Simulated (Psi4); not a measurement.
**TPSS/def2-SVP run of Si2H4ClF (SMILES F[SiH]([SiH3])Cl)**

What is the vertical ionisation energy of Si2H4ClF at TPSS/def2-SVP? 

Program for the calculation: Psi4 1.11.

4 further runs of the same task are left out: 4 set aside as unsound or not needed. Runs told in other sessions of the task aren't counted.

**1. The system as given**

The species is Si2H4ClF (8 atoms), meant as a singlet with charge 0. SMILES: `F[SiH]([SiH3])Cl`. The coordinates come from a PBE0-D4/def2-TZVP relaxation.

Bond lengths: F1–Si2 1.597 Å, Si2–Si3 2.339 Å, Si2–Cl4 2.049 Å, Si2–H5 1.481 Å, Si3–H6 1.487 Å, Si3–H7 1.486 Å, Si3–H8 1.485 Å. Some angles: F1–Si2–Si3 109.8°, F1–Si2–Cl4 107.9°, Si3–Si2–Cl4 109.0°, F1–Si2–H5 107.2°, Si3–Si2–H5 115.4°, Cl4–Si2–H5 107.3°, Si2–Si3–H6 110.0°, Si2–Si3–H7 108.3°, Si2–Si3–H8 109.2°, H6–Si3–H7 109.5°.

**2. A single-point energy at TPSS/def2-SVP**

File clfh4si2.inp:

```
memory 1600 MB

molecule mol {
  0 1
  F     -1.329000     1.796800     0.161200
  Si    -0.382900     0.812800    -0.667700
  Si     0.539000    -0.793000     0.761300
  Cl    -1.534100    -0.130100    -2.075900
  H      0.596600     1.655400    -1.392300
  H      1.355700    -0.131100     1.812300
  H      1.403500    -1.693800    -0.044400
  H     -0.556600    -1.574100     1.389600
  symmetry c1
}

set {
  reference            rks
  puream               true
  scf_type             pk
  dft_radial_points    99
  dft_spherical_points 590
  d_convergence        1e-06
  e_convergence        1e-06
}

e_tot, wfn = energy('tpss/def2-SVP', return_wfn=True)
print_variables()
```

Launch:

```bash
$ psi4 -i clfh4si2.inp -o clfh4si2.out -n 1
```

clfh4si2.out:

```text
[...]
  Running in c1 symmetry.
[...]
  Nuclear repulsion =  276.204993495700592
[...]
  Multiplicity = 1
[...]
  Nalpha       = 29
  Nbeta        = 29
[...]
    Number of basis functions: 88
[...]
   @RKS iter   1: -1141.12246983141586   -2.65840e-01   4.76017e-03 DIIS/ADIIS
[...]
   @RKS iter   8: -1141.20194381559713   -6.41880e-08   6.36229e-07 DIIS
[...]
    Orbital Energies [Eh]
    ---------------------
    Doubly Occupied:
       1A   -100.972501     2A    -65.741025     3A    -65.675996
       4A    -24.420296     5A     -9.248035     6A     -7.032159
       7A     -7.025757     8A     -7.025191     9A     -5.181792
      10A     -5.126234    11A     -3.563138    12A     -3.560729
      13A     -3.557290    14A     -3.504513    15A     -3.504081
      16A     -3.504004    17A     -1.100108    18A     -0.776399
      19A     -0.535124    20A     -0.487087    21A     -0.416893
      22A     -0.407416    23A     -0.395041    24A     -0.346130
      25A     -0.338431    26A     -0.332969    27A     -0.316725
      28A     -0.302246    29A     -0.267179
[...]
  @RKS Final Energy: -1141.20194381559713
   => Energetics <=
    Nuclear Repulsion Energy =            276.2049934957005917
    One-Electron Energy =               -2129.5023377729194181
    Two-Electron Energy =                 794.2805994279788138
    DFT Exchange-Correlation Energy =     -82.1851989663570208
    Empirical Dispersion Energy =           0.0000000000000000
    VV10 Nonlocal Energy =                  0.0000000000000000
    Total Energy =                      -1141.2019438155971329
[...]
 Multipole Moments:
 ------------------------------------------------------------------------------------
     Multipole            Electronic (a.u.)      Nuclear  (a.u.)        Total (a.u.)
 ------------------------------------------------------------------------------------
 L = 1.  Multiply by 2.5417464519 to convert [e a0] to [Debye]
 Dipole X            :         -5.9830623            6.5030866            0.5200243
 Dipole Y            :          3.5390920           -3.6919599           -0.1528679
 Dipole Z            :         -4.3386902            4.5109509            0.1722607
 Magnitude           :                                                    0.5687422
[...]
```

Wall time 18 s (1 thread of Intel Xeon 6975P-C (Granite Rapids), shared host); peak memory 1 GiB.

**3. The doublet cation**

File calc.dat:

```
memory 1600 mb

molecule m {
  1 2
  F     -1.329000     1.796800     0.161200
  Si    -0.382900     0.812800    -0.667700
  Si     0.539000    -0.793000     0.761300
  Cl    -1.534100    -0.130100    -2.075900
  H      0.596600     1.655400    -1.392300
  H      1.355700    -0.131100     1.812300
  H      1.403500    -1.693800    -0.044400
  H     -0.556600    -1.574100     1.389600
  units angstrom
  symmetry c1
}

set globals {
  basis def2-SVP
  reference uks
  puream true
  scf_type pk
  dft_radial_points 99
  dft_spherical_points 590
  d_convergence 1e-06
  e_convergence 1e-06
  maxiter 100
}

energy("tpss")
print_variables()
```

Launch:

```bash
$ psi4 calc.dat calc.out -n 1
```

calc.out:

```text
[...]
  Running in c1 symmetry.
[...]
  Nuclear repulsion =  276.204993495700592
[...]
  Multiplicity = 2
[...]
  Nalpha       = 29
  Nbeta        = 28
[...]
    Number of basis functions: 88
[...]
   @UKS iter   1: -1140.70963898790751    1.46991e-01   4.79343e-03 DIIS/ADIIS
[...]
   @UKS iter  11: -1140.82777210733229   -4.11696e-08   8.29162e-07 DIIS
[...]
   @S^2 Observed:                7.533199778E-01
[...]
    Orbital Energies [Eh]
    ---------------------
    Alpha Occupied:
       1A   -101.222133     2A    -65.983505     3A    -65.904702
       4A    -24.642280     5A     -9.496036     6A     -7.280380
       7A     -7.276911     8A     -7.271489     9A     -5.424832
      10A     -5.354866    11A     -3.804947    12A     -3.804379
      13A     -3.801351    14A     -3.738094    15A     -3.730461
      16A     -3.730384    17A     -1.317693    18A     -1.016150
      19A     -0.769656    20A     -0.703883    21A     -0.640244
      22A     -0.628118    23A     -0.614289    24A     -0.571055
      25A     -0.555125    26A     -0.539606    27A     -0.538410
      28A     -0.525906    29A     -0.514330
    Alpha Virtual:
[...]
  @UKS Final Energy: -1140.82777210733229
   => Energetics <=
    Nuclear Repulsion Energy =            276.2049934957005917
    One-Electron Energy =               -2116.1697962284897585
    Two-Electron Energy =                 780.9619386375152317
    DFT Exchange-Correlation Energy =     -81.8249080120584154
    Empirical Dispersion Energy =           0.0000000000000000
    VV10 Nonlocal Energy =                  0.0000000000000000
    Total Energy =                      -1140.8277721073322937
  UHF NO Occupations:
  HONO-2 :   27  A 1.9994795
  HONO-1 :   28  A 1.9991427
[...]
 Multipole Moments:
 ------------------------------------------------------------------------------------
     Multipole            Electronic (a.u.)      Nuclear  (a.u.)        Total (a.u.)
 ------------------------------------------------------------------------------------
 L = 1.  Multiply by 2.5417464519 to convert [e a0] to [Debye]
 Dipole X            :         -5.2023946            6.5030866            1.3006921
 Dipole Y            :          3.1636010           -3.6919599           -0.5283590
 Dipole Z            :         -4.1055682            4.5109509            0.4053827
 Magnitude           :                                                    1.4612660
[...]
```

It took 34 s on 1 thread of Intel Xeon 6975P-C (Granite Rapids), shared host; peak memory 1 GiB.

**4. What came out**

Level: TPSS/def2-SVP.

```
                                          quantity           value
                    singlet Si2H4ClF: total energy  -1141.20194 Eh
                   singlet Si2H4ClF: dipole moment          1.45 D
                     singlet Si2H4ClF: HOMO energy        -7.27 eV
                     singlet Si2H4ClF: LUMO energy        -0.96 eV
                   singlet Si2H4ClF: HOMO–LUMO gap         6.31 eV
                      doublet cation: total energy  -1140.82777 Eh
doublet cation: HOMO energy (highest over α and β)       -14.00 eV
 doublet cation: LUMO energy (lowest over α and β)       -13.07 eV
                              doublet cation: ⟨S²⟩           0.753
vertical ionisation energy (to the doublet cation)       10.182 eV
```

**Reading.** The vertical ionisation energy comes to 10.18 eV (235 kcal/mol). The negative HOMO energy of the first species, 7.27 eV, lies 2.91 eV below that difference.
